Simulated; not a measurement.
# Sb5Ru3: one candidate of a structure search, part 2 of 4

Aim: relax a trial structure of Sb5Ru3 and see where it ends.

DFT PBE, scalar-relativistic, plane waves, PAW. The steps go on from the part before.

### Step 3. A loose first relaxation

input.yaml reads:

```yaml
crystal:
  lattice:
    - [5.83321554, 0.0, 0.0]
    - [0.0, 5.83321554, 0.0]
    - [0.0, 0.0, 5.83321554]
  atoms:
    - { symbol: Sb, position: [0.0, 0.5, 0.5] }
    - { symbol: Sb, position: [0.5, 0.0, 0.5] }
    - { symbol: Sb, position: [0.5, 0.5, 0.0] }
    - { symbol: Sb, position: [0.5, 0.5, 0.5] }
    - { symbol: Sb, position: [0.0, 0.0, 0.0] }
    - { symbol: Ru, position: [0.5, 0.0, 0.0] }
    - { symbol: Ru, position: [0.0, 0.5, 0.0] }
    - { symbol: Ru, position: [0.0, 0.0, 0.5] }
basis:
  ecutwfc: 420
kpoints:
  mp_grid: { grid: [4, 4, 4] }
hamiltonian:
  xc: pbe
scf:
  occupations: { method: gaussian, width: 0.1 }
  lower_state_search: "off"
output:
  forces: true
  stress: true
  eigenvalues: true
relax:
  adjacent_minimum: "off"
  f_tol: 0.04
  max_steps: 70
  cell: { stress_tol: 0.4 }
```

Run with:

```
> dft run input.yaml --threads 1 --pin off --max-ram 2560MiB --backend cpu --events-out ev --progress --plain --runs-dir out
```

Output:

```text
Warning: RAYON_NUM_THREADS=1 ignored (pool sized by the plan → 1); use --threads N
Engine: dft, x86_64-unknown-linux-gnu
Pseudopotentials: kind: paw
Pseudopotential: Sb, paw, valence charge 15, recommended cutoff 420 eV (normal), Sb.paw
Pseudopotential: Ru, paw, valence charge 16, recommended cutoff 420 eV (normal), Ru.paw
Functional definition: PBE
  parameter kappa = 0.804
  parameter beta = 0.06672455060314922
  exchange = pbe_x(kappa = kappa, mu = beta*pi^2/3)
  correlation = pbe_c(beta = beta)
Crystal: 8 atoms, lattice volume = 198.483 Å³
Basis set: ecut = 420 eV, 3887 PW (Γ), exchange–correlation on 80×80×80 points (8 copies of the dense FFT grid, shifted against one another)
Bands: 74, of which v1, the nominal top of the filled ones, is band 62 counted from 1 (61 counted from 0)
Symmetry: 48 space group operations
Space group: Pm-3m (ITA 221), of the structure as read, at distance tolerance 5.8e-5 Å
k-points: 10 of 64
Non-local potential: Sb, projectors of the file, l = 0: 2, l = 1: 2, l = 2: 2, l = 3: 2
Non-local potential: Ru, projectors of the file, l = 0: 3, l = 1: 2, l = 2: 2, l = 3: 1
PAW form: soft (Blöchl's): semilocal exchange-correlation on the pseudo side does not see the compensation charge
PAW one-centre angular grid: Sb, 590 points (default); XC on 64 Gauss nodes
PAW one-centre angular grid: Ru, 590 points (default); XC on 64 Gauss nodes
Initial density: superposition of atomic densities (neutral atoms: chi_scale 0, normalization atom), corrected by the library's trained network
Initial wavefunctions: pseudopotential atomic-orbital guess
Functional: x = pbe(κ = 0.804, μ = 0.2195149727645171), c = pbe(β = 0.06672455060314922)
SCF iter   1: F=—  HF=-50053.244689 eV  |F-HF|=—  |Δ(HF+E_count)|=         —  Δρ=3.38e-3  dr2=3.61e-2  ethr=1.77e-3  ⟨swp⟩=6.0  Hψ=2721  notcnv=0  defer=3
preconditioner: auto → Kerker (q_TF=auto, 2.519 Å⁻¹)  [metal: Δε(μ)=0.063 eV  Ē_g=5.894 eV  σ=0.100 eV  W_gap=0.34  n_scr=56 (ndim 8)  ℏωp=18.4 eV  f_vac=0.000  D(μ)=9.77/eV (n_scr^D=80)]
SCF iter   2: F=—  HF=-50053.241282 eV  |F-HF|=—  |Δ(HF+E_count)|=   3.41e-3  Δρ=1.77e-3  dr2=1.49e-2  ethr=2.93e-5  ⟨swp⟩=2.0  Hψ=965  notcnv=0  defer=4
SCF iter   3: F=—  HF=-50053.238494 eV  |F-HF|=—  |Δ(HF+E_count)|=   2.79e-3  Δρ=4.53e-4  dr2=1.16e-3  ethr=1.21e-5  ⟨swp⟩=2.0  Hψ=836  notcnv=0  defer=4
SCF iter   4: F=—  HF=-50053.238278 eV  |F-HF|=—  |Δ(HF+E_count)|=   2.16e-4  Δρ=1.42e-4  dr2=3.09e-5  ethr=9.41e-7  ⟨swp⟩=2.1  Hψ=1021  notcnv=0  defer=4
SCF iter   5: F=—  HF=-50053.238413 eV  |F-HF|=—  |Δ(HF+E_count)|=   1.35e-4  Δρ=4.09e-5  dr2=3.48e-6  ethr=2.51e-8  ⟨swp⟩=2.0  Hψ=1260  notcnv=0  defer=4
SCF iter   6: F=—  HF=-50053.238415 eV  |F-HF|=—  |Δ(HF+E_count)|=   2.02e-6  Δρ=1.35e-5  dr2=5.51e-7  ethr=2.83e-9  ⟨swp⟩=2.0  Hψ=923  notcnv=0  defer=4
SCF iter   7: F=-50053.238416 eV  HF=-50053.238416 eV  |F-HF|=1.85e-8  |Δ(HF+E_count)|=   1.96e-7  Δρ=4.05e-6  dr2=4.11e-8  ethr=8.13e-11  ⟨swp⟩=10.7  Hψ=3073  notcnv=0
SCF 1 converged in 7 iterations: F = -50053.238416 eV  dr2 = 4.11e-8
relax step   1: F+E_penalty+E_count = -50053.23841564 eV  Δ(F+E_penalty+E_count) = +0.000e0 eV  max|allowed force component| = 2.956e-28 eV/Å  Δτ_max = 0.0000 Å  P = -10.206 GPa  Ω = 198.483 Å³  (7 SCF iters, dr2 threshold 1.00e-7 eV, accepted)
Crystal: 8 atoms, lattice volume = 170.277 Å³
Basis set: ecut = 420 eV, 3287 PW (Γ), exchange–correlation on 80×80×80 points (8 copies of the dense FFT grid, shifted against one another)
Initial density: handed on by an earlier stage of this run
Initial wavefunctions: those handed on with the density
iter 1 solved again at ethr=3.64e-5 eV; its pass at ethr=3.10e-3 eV (dr2=4.48e-2 eV) is discarded
SCF iter   1: F=—  HF=-50054.130025 eV  |F-HF|=—  |Δ(HF+E_count)|=         —  Δρ=6.07e-3  dr2=4.50e-2  ethr=3.64e-5  ⟨swp⟩=1.5  Hψ=4299  notcnv=0
preconditioner: auto → Resta (q_TF=auto, 2.584 Å⁻¹)  ε∞=9.8  [insulator: Δε(μ)=0.101 eV  Ē_g=6.730 eV  σ=0.100 eV  W_gap=0.52  n_scr=56 (ndim 8)  ℏωp=19.9 eV  f_vac=0.000  D(μ)=6.59/eV (n_scr^D=56)  ε∞_Penn≈9.8]
SCF iter   2: F=—  HF=-50054.128687 eV  |F-HF|=—  |Δ(HF+E_count)|=   1.34e-3  Δρ=3.25e-3  dr2=1.13e-2  ethr=3.64e-5  ⟨swp⟩=1.2  Hψ=743  notcnv=0
SCF iter   3: F=—  HF=-50054.130158 eV  |F-HF|=—  |Δ(HF+E_count)|=   1.47e-3  Δρ=6.04e-4  dr2=6.28e-4  ethr=9.18e-6  ⟨swp⟩=2.0  Hψ=901  notcnv=0
SCF iter   4: F=—  HF=-50054.130451 eV  |F-HF|=—  |Δ(HF+E_count)|=   2.93e-4  Δρ=1.06e-4  dr2=1.88e-5  ethr=5.11e-7  ⟨swp⟩=2.0  Hψ=882  notcnv=0
SCF iter   5: F=—  HF=-50054.130461 eV  |F-HF|=—  |Δ(HF+E_count)|=   1.04e-5  Δρ=2.64e-5  dr2=1.39e-6  ethr=1.53e-8  ⟨swp⟩=2.0  Hψ=1045  notcnv=0
SCF iter   6: F=-50054.130461 eV  HF=-50054.130461 eV  |F-HF|=5.15e-8  |Δ(HF+E_count)|=   8.17e-8  Δρ=7.90e-6  dr2=1.44e-7  ethr=6.50e-10  ⟨swp⟩=6.5  Hψ=2941  notcnv=0
SCF 2 converged in 6 iterations: F = -50054.130461 eV  dr2 = 1.44e-7
relax step   2: F+E_penalty+E_count = -50054.13046129 eV  Δ(F+E_penalty+E_count) = -8.920e-1 eV  max|allowed force component| = 6.482e-29 eV/Å  Δτ_max = 0.0000 Å  P = +2.196 GPa  Ω = 170.277 Å³  energy of the carried Pulay correction = +8.124e-3 eV  (6 SCF iters, dr2 threshold 8.00e-7 eV, accepted)
Crystal: 8 atoms, lattice volume = 174.670 Å³
Basis set: ecut = 420 eV, 3407 PW (Γ), exchange–correlation on 80×80×80 points (8 copies of the dense FFT grid, shifted against one another)
iter 1 solved again at ethr=8.53e-7 eV; its pass at ethr=3.10e-3 eV (dr2=1.05e-3 eV) is discarded
SCF iter   1: F=—  HF=-50054.149397 eV  |F-HF|=—  |Δ(HF+E_count)|=         —  Δρ=9.42e-4  dr2=1.03e-3  ethr=8.53e-7  ⟨swp⟩=2.8  Hψ=4318  notcnv=0
preconditioner: auto → Kerker (q_TF=auto, 2.573 Å⁻¹)  [metal: Δε(μ)=0.078 eV  Ē_g=6.582 eV  σ=0.100 eV  W_gap=0.42  n_scr=56 (ndim 8)  ℏωp=19.7 eV  f_vac=0.000  D(μ)=7.16/eV (n_scr^D=56)]
SCF iter   2: F=—  HF=-50054.149459 eV  |F-HF|=—  |Δ(HF+E_count)|=   6.21e-5  Δρ=5.33e-4  dr2=3.11e-4  ethr=8.41e-7  ⟨swp⟩=1.2  Hψ=747  notcnv=0
SCF iter   3: F=—  HF=-50054.149682 eV  |F-HF|=—  |Δ(HF+E_count)|=   2.24e-4  Δρ=1.12e-4  dr2=2.61e-5  ethr=2.53e-7  ⟨swp⟩=2.0  Hψ=860  notcnv=0
SCF iter   4: F=—  HF=-50054.149689 eV  |F-HF|=—  |Δ(HF+E_count)|=   6.68e-6  Δρ=2.39e-5  dr2=1.48e-6  ethr=2.13e-8  ⟨swp⟩=2.0  Hψ=866  notcnv=0
iter 5 did not close the SCF: its close was put off for the readings that it lacked (scf_convergence_deferred on its scf_iter line)
SCF iter   5: F=-50054.149690 eV  HF=-50054.149690 eV  |F-HF|=3.90e-8  |Δ(HF+E_count)|=   3.74e-7  Δρ=5.59e-6  dr2=8.89e-8  ethr=1.20e-9  ⟨swp⟩=2.0  Hψ=945  notcnv=0
SCF iter   6: F=-50054.149690 eV  HF=-50054.149690 eV  |F-HF|=1.49e-8  |Δ(HF+E_count)|=   1.15e-9  Δρ=2.25e-6  dr2=1.92e-8  ethr=7.23e-11  ⟨swp⟩=2.5  Hψ=2529  notcnv=0
SCF 3 converged in 6 iterations: F = -50054.149690 eV  dr2 = 1.92e-8
relax step   3: F+E_penalty+E_count = -50054.14968953 eV  Δ(F+E_penalty+E_count) = -1.923e-2 eV  max|allowed force component| = 2.682e-29 eV/Å  Δτ_max = 0.0000 Å  P = -0.624 GPa  Ω = 174.670 Å³  energy of the carried Pulay correction = +6.778e-3 eV  (6 SCF iters, dr2 threshold 8.00e-7 eV, accepted)
Crystal: 8 atoms, lattice volume = 173.678 Å³
iter 1 solved again at ethr=8.29e-8 eV; its pass at ethr=3.10e-3 eV (dr2=1.02e-4 eV) is discarded
SCF iter   1: F=—  HF=-50054.151867 eV  |F-HF|=—  |Δ(HF+E_count)|=         —  Δρ=2.13e-4  dr2=5.38e-5  ethr=8.29e-8  ⟨swp⟩=3.0  Hψ=3491  notcnv=0
preconditioner: auto → Kerker (q_TF=auto, 2.576 Å⁻¹)  [metal: Δε(μ)=0.082 eV  Ē_g=6.614 eV  σ=0.100 eV  W_gap=0.44  n_scr=56 (ndim 8)  ℏωp=19.7 eV  f_vac=0.000  D(μ)=7.04/eV (n_scr^D=56)]
SCF iter   2: F=—  HF=-50054.152004 eV  |F-HF|=—  |Δ(HF+E_count)|=   1.37e-4  Δρ=1.20e-4  dr2=1.59e-5  ethr=4.37e-8  ⟨swp⟩=1.2  Hψ=743  notcnv=0
SCF iter   3: F=—  HF=-50054.152008 eV  |F-HF|=—  |Δ(HF+E_count)|=   3.58e-6  Δρ=2.48e-5  dr2=1.31e-6  ethr=1.29e-8  ⟨swp⟩=2.0  Hψ=899  notcnv=0
iter 4 did not close the SCF: its close was put off for the readings that it lacked (scf_convergence_deferred on its scf_iter line)
SCF iter   4: F=-50054.152008 eV  HF=-50054.152008 eV  |F-HF|=2.18e-9  |Δ(HF+E_count)|=   3.18e-7  Δρ=5.01e-6  dr2=6.39e-8  ethr=1.07e-9  ⟨swp⟩=2.0  Hψ=889  notcnv=0
iter 5 did not close the SCF: its close was put off for the readings that it lacked (scf_convergence_deferred on its scf_iter line)
SCF iter   5: F=-50054.152008 eV  HF=-50054.152008 eV  |F-HF|=1.53e-9  |Δ(HF+E_count)|=   1.92e-8  Δρ=1.26e-6  dr2=4.06e-9  ethr=5.19e-11  ⟨swp⟩=2.0  Hψ=974  notcnv=0
SCF iter   6: F=-50054.152008 eV  HF=-50054.152008 eV  |F-HF|=5.89e-10  |Δ(HF+E_count)|=  5.82e-11  Δρ=4.89e-7  dr2=8.67e-10  ethr=3.30e-12  ⟨swp⟩=2.0  Hψ=1947  notcnv=0
SCF 4 converged in 6 iterations: F = -50054.152008 eV  dr2 = 8.67e-10
relax step   4: F+E_penalty+E_count = -50054.15200818 eV  Δ(F+E_penalty+E_count) = -2.319e-3 eV  max|allowed force component| = 4.784e-29 eV/Å  Δτ_max = 0.0000 Å  P = -0.024 GPa  Ω = 173.678 Å³  energy of the carried Pulay correction = +7.079e-3 eV  (6 SCF iters, dr2 threshold 8.00e-7 eV, accepted)
Initial wavefunctions: pseudopotential atomic-orbital guess (no wavefunctions were taken with the density)
iter 1 solved again at ethr=2.00e-7 eV; its pass at ethr=3.10e-3 eV (dr2=2.46e-4 eV) is discarded
SCF iter   1: F=—  HF=-50054.143099 eV  |F-HF|=—  |Δ(HF+E_count)|=         —  Δρ=2.53e-4  dr2=1.63e-5  ethr=2.00e-7  ⟨swp⟩=3.0  Hψ=4829  notcnv=0
SCF iter   2: F=—  HF=-50054.143241 eV  |F-HF|=—  |Δ(HF+E_count)|=   1.42e-4  Δρ=1.31e-4  dr2=4.03e-6  ethr=1.33e-8  ⟨swp⟩=2.1  Hψ=1354  notcnv=0
SCF iter   3: F=—  HF=-50054.143247 eV  |F-HF|=—  |Δ(HF+E_count)|=   6.09e-6  Δρ=1.09e-5  dr2=8.26e-8  ethr=3.28e-9  ⟨swp⟩=2.0  Hψ=1356  notcnv=0
iter 4 did not close the SCF: its close was put off for the readings that it lacked (scf_convergence_deferred on its scf_iter line)
SCF iter   4: F=-50054.143247 eV  HF=-50054.143247 eV  |F-HF|=9.02e-10  |Δ(HF+E_count)|=   5.84e-8  Δρ=1.11e-6  dr2=2.42e-9  ethr=6.72e-11  ⟨swp⟩=2.0  Hψ=940  notcnv=0
iter 5 did not close the SCF: its close was put off for the readings that it lacked (scf_convergence_deferred on its scf_iter line)
SCF iter   5: F=-50054.143247 eV  HF=-50054.143247 eV  |F-HF|=2.11e-10  |Δ(HF+E_count)|=  2.18e-11  Δρ=2.95e-7  dr2=2.50e-10  ethr=1.97e-12  ⟨swp⟩=2.0  Hψ=1312  notcnv=0
SCF iter   6: F=-50054.143247 eV  HF=-50054.143247 eV  |F-HF|=4.37e-11  |Δ(HF+E_count)|=  6.55e-11  Δρ=9.94e-8  dr2=2.79e-11  ethr=1.00e-12  ⟨swp⟩=2.1  Hψ=2034  notcnv=0
SCF 5 converged in 6 iterations: F = -50054.143247 eV  dr2 = 2.79e-11
relax step   5: F+E_penalty+E_count = -50054.14324681 eV  Δ(F+E_penalty+E_count) = +8.761e-3 eV  max|allowed force component| = 1.762e-28 eV/Å  Δτ_max = 0.0000 Å  P = -0.008 GPa  Ω = 173.678 Å³  stress off target by 8.08e-3 GPa  SCF on the basis re-selected at this cell (its energy is not comparable with the rows above)  (6 SCF iters)
basis re-selected at this cell: Δ(F+E_penalty+E_count) = +8.761e-3 eV, ΔP = +0.016 GPa vs the last step (what re-selecting the basis moved, of the pressure what is left beyond the Pulay correction that the steps carried, after the strain that the cell walked since its last selection, with what the two solves' SCF thresholds leave and, on support functions, any second-order correction that the steps lacked; it is no measure of the basis error at this ecutwfc). This SCF's stress stands 8.08e-3 GPa from its target on what of the cell is left free (relax.cell.stress_tol is 4.00e-1 GPa) and its largest allowed force component is 1.76e-28 eV/Å (relax.f_tol is 4.00e-2 eV/Å): within both
SCF converged after 6 iterations
Free energy (F): -50054.143247 eV
Harris-Foulkes:  -50054.143247 eV  (|F-HF|=4.37e-11)
Internal energy: -50054.108034 eV  (E = F + TS)
E sigma→0 (E₀):  -50054.125640 eV
Entropy (-TS):   -0.035213 eV (-4.402 meV/atom)
Fermi energy:    14.178454 eV
--- Per-component energies (eV) ---
  E_band       = -1082.304888
  E_kinetic    = 2590.814357
  E_local      = -12052.731176  (includes V_loc(G=0)·N_el)
  E_nonlocal   = 2860.900228
  E_hartree    = 4938.633834
  E_xc         = -1262.450761
  E_vxc        = -1197.420884  (∫ρ·V_xc dr)
  E_paw        = -33273.758467  (= ΣΔE_a)
  E_vpaw       = -3161.134345  (= ΣTr[D̂ρ^β])
  E_aug_tail   = -0.000530  (compensation charges beyond the density's cutoff)
  E_ewald      = -13855.515519
  E_smearing   = -0.035213  (= −TS)
  E_closure    = 0.000000  (closes the sum)
  Σ components = -50054.143247   (vs F -50054.143247, Δ=0.00e0)
--- Forces (eV/Å), atoms counted from 1 ---
  atom   1  Sb     0.00000000    -0.00000000    -0.00000000
  atom   2  Sb    -0.00000000    -0.00000000     0.00000000
  atom   3  Sb    -0.00000000     0.00000000     0.00000000
  atom   4  Sb     0.00000000     0.00000000    -0.00000000
  atom   5  Sb     0.00000000     0.00000000     0.00000000
  atom   6  Ru    -0.00000000     0.00000000    -0.00000000
  atom   7  Ru    -0.00000000    -0.00000000     0.00000000
  atom   8  Ru     0.00000000    -0.00000000     0.00000000
  max |Σ_I F_I| component: 7.13e-29 eV/Å
--- Stress (GPa, compression-positive) ---
       -0.008079       0.000000      -0.000000
        0.000000      -0.008079       0.000000
       -0.000000       0.000000      -0.008079
  P = ⅓ Tr σ = -0.0081 GPa (-0.081 kbar)
--- Band table (eV; the first three rows and the last of 10) ---
  k-point 0: bands = ["-57.5423", "-57.5416", "-57.5416", "-27.6795", "-27.6795", "-27.6795", "-27.5590", "-27.5590", "-27.5590", "-27.5580", "-27.5580", "-27.5580", "-15.4928", "-15.4928", "-15.3390", "-15.3390", "-15.3390", "-15.0557", "-15.0557", "-15.0189", "-15.0189", "-15.0189", "-14.9745", "-14.8695", "-14.8695", "-14.8695", "-14.8662", "-14.8662", "-14.8662", "-14.8167", "-14.8167", "-14.8054", "-14.8054", "-14.7985", "-14.7696", "-14.7696", "-14.7696", "1.1755", "4.2591", "4.9000", "4.9000", "8.0869", "8.3993", "8.3993", "8.3993", "11.7728", "11.7728", "11.7728", "12.0098", "12.0098", "12.0098", "12.9586", "12.9586", "13.0657", "13.0657", "13.0657", "13.0763", "13.0763", "13.0763", "13.3379", "13.8937", "13.8937", "13.8937", "14.2186", "14.2186", "15.2551", "15.2551", "15.2551", "15.5085", "16.7326", "16.7326", "19.6654", "19.6654", "19.6654"]
  k-point 1: bands = ["-57.5422", "-57.5417", "-57.5416", "-27.6804", "-27.6795", "-27.6795", "-27.5600", "-27.5590", "-27.5589", "-27.5589", "-27.5582", "-27.5582", "-15.4927", "-15.4562", "-15.3389", "-15.3332", "-15.3332", "-15.0557", "-15.0519", "-15.0189", "-15.0185", "-15.0185", "-14.9704", "-14.8744", "-14.8744", "-14.8695", "-14.8675", "-14.8675", "-14.8663", "-14.8573", "-14.8151", "-14.8046", "-14.8034", "-14.7972", "-14.7696", "-14.7696", "-14.7696", "1.3964", "4.0235", "4.6521", "5.0353", "7.3231", "8.4894", "8.4894", "9.7573", "11.1333", "11.1333", "11.5106", "11.5350", "12.0873", "12.1626", "12.1626", "12.2994", "12.9634", "13.0111", "13.0688", "13.0688", "13.2680", "13.2680", "13.8355", "13.8936", "14.2312", "14.2312", "14.2818", "14.5695", "15.1749", "15.1749", "15.4126", "15.8852", "17.6667", "18.5308", "18.8080", "19.5431", "20.1904"]
  k-point 2: bands = ["-57.5420", "-57.5418", "-57.5416", "-27.6812", "-27.6794", "-27.6794", "-27.5611", "-27.5600", "-27.5587", "-27.5587", "-27.5585", "-27.5585", "-15.4925", "-15.4143", "-15.3389", "-15.3273", "-15.3273", "-15.0556", "-15.0481", "-15.0189", "-15.0180", "-15.0180", "-14.9594", "-14.9108", "-14.8806", "-14.8806", "-14.8695", "-14.8675", "-14.8675", "-14.8663", "-14.8139", "-14.8040", "-14.8006", "-14.7953", "-14.7697", "-14.7696", "-14.7696", "1.7209", "3.4073", "4.7893", "5.1874", "7.0775", "8.5947", "8.5947", "10.3249", "10.5776", "10.7250", "10.7563", "10.7563", "12.0843", "12.0843", "12.1877", "12.8383", "13.0220", "13.0220", "13.0257", "13.4869", "13.4869", "13.8849", "13.8936", "13.9163", "14.2974", "14.5363", "14.7614", "14.7614", "14.8710", "14.8710", "15.5870", "15.7521", "16.1603", "19.4367", "20.5588", "20.8296", "21.3682"]
  k-point 9: bands = ["-57.5418", "-57.5418", "-57.5418", "-27.6896", "-27.6772", "-27.6772", "-27.5648", "-27.5648", "-27.5648", "-27.5564", "-27.5564", "-27.5564", "-15.3612", "-15.3612", "-15.3156", "-15.3156", "-15.3156", "-15.0443", "-15.0443", "-15.0179", "-15.0179", "-15.0179", "-14.9562", "-14.9562", "-14.9562", "-14.8816", "-14.8816", "-14.8816", "-14.8785", "-14.8785", "-14.8785", "-14.7921", "-14.7921", "-14.7921", "-14.7725", "-14.7676", "-14.7676", "2.9306", "4.2684", "4.2684", "4.2684", "4.9112", "8.6180", "8.6180", "8.6180", "10.9646", "10.9646", "10.9646", "10.9911", "10.9911", "10.9911", "12.4299", "12.5383", "12.5383", "13.5577", "13.5577", "13.5577", "13.9213", "13.9213", "13.9213", "14.5669", "14.5669", "14.5669", "15.1782", "15.1782", "18.4719", "18.5143", "18.7003", "18.7003", "18.7003", "18.7641", "18.7641", "18.7641", "19.2439"]
--- Relaxed structure (4 steps of the walk, 4 accepted, 1 SCFs on fresh bases) ---
  F+E_penalty+E_count = -50054.14324681 eV   max|allowed force component| = 1.762e-28 eV/Å   (the final SCF, on the basis selected at the relaxed cell)
  cell:  # Å, volume = 173.6781 Å³
    - [5.579325821923302, 1.2849563847708587e-33, -7.703719777548943e-34]
    - [-7.693688892421926e-34, 5.579325821923302, 2.5679065925163143e-34]
    - [-1.0271626370065257e-33, 2.5679065925163143e-34, 5.579325821923301]
  atoms:
    - { symbol: Sb, position: [2.9054615579332726e-33, 0.49999999999999994, 0.49999999999999994] }
    - { symbol: Sb, position: [0.49999999999999994, -1.584797213417927e-33, 0.49999999999999994] }
    - { symbol: Sb, position: [0.49999999999999994, 0.49999999999999994, 6.603321722579115e-35] }
    - { symbol: Sb, position: [0.49999999999999994, 0.49999999999999994, 0.49999999999999994] }
    - { symbol: Sb, position: [-1.6728415030535408e-33, -2.6413286890367513e-34, -1.1005536204307867e-34] }
    - { symbol: Ru, position: [0.49999999999999994, -3.603742113911509e-46, -1.1005536204287847e-34] }
    - { symbol: Ru, position: [-6.163100274406979e-34, 0.49999999999999994, 6.603321722570607e-35] }
    - { symbol: Ru, position: [8.804428963410062e-35, 1.4967529237841222e-33, 0.49999999999999994] }
```

Run time: 35 s. Hardware: 1 thread of AMD EPYC 7B13 (Zen 3), shared host; peak memory 0.55 GiB.

Relaxation path:

```csv
step,E - E(step 1) (eV/cell),largest force component (eV/Å),pressure (GPa),volume (Å³)
1,0.0000,0.0000,-10.21,198.48
2,-0.8920,0.0000,2.20,170.28
3,-0.9113,0.0000,-0.62,174.67
4,-0.9136,0.0000,-0.02,173.68
5,-0.9048,0.0000,-0.01,173.68
```

Step 1 is the start. Step 5 repeats the geometry before it on a plane-wave basis chosen anew for that cell, so its energy need not be comparable with the rows above.

|  | before | after | change |
| --- | --- | --- | --- |
| a (Å) | 5.833 | 5.579 | -4.4 % |
| b (Å) | 5.833 | 5.579 | -4.4 % |
| c (Å) | 5.833 | 5.579 | -4.4 % |
| volume (Å³/atom) | 24.81 | 21.71 | -12.5 % |
| shortest distance (Å) | 2.917 | 2.790 | -4.4 % |
| space group (0.01 Å) | Pm-3m | Pm-3m | same |

Forces and stress were held to the start's 48 operations: a distortion of lower symmetry was not tested.

[end of part 2 of 4]
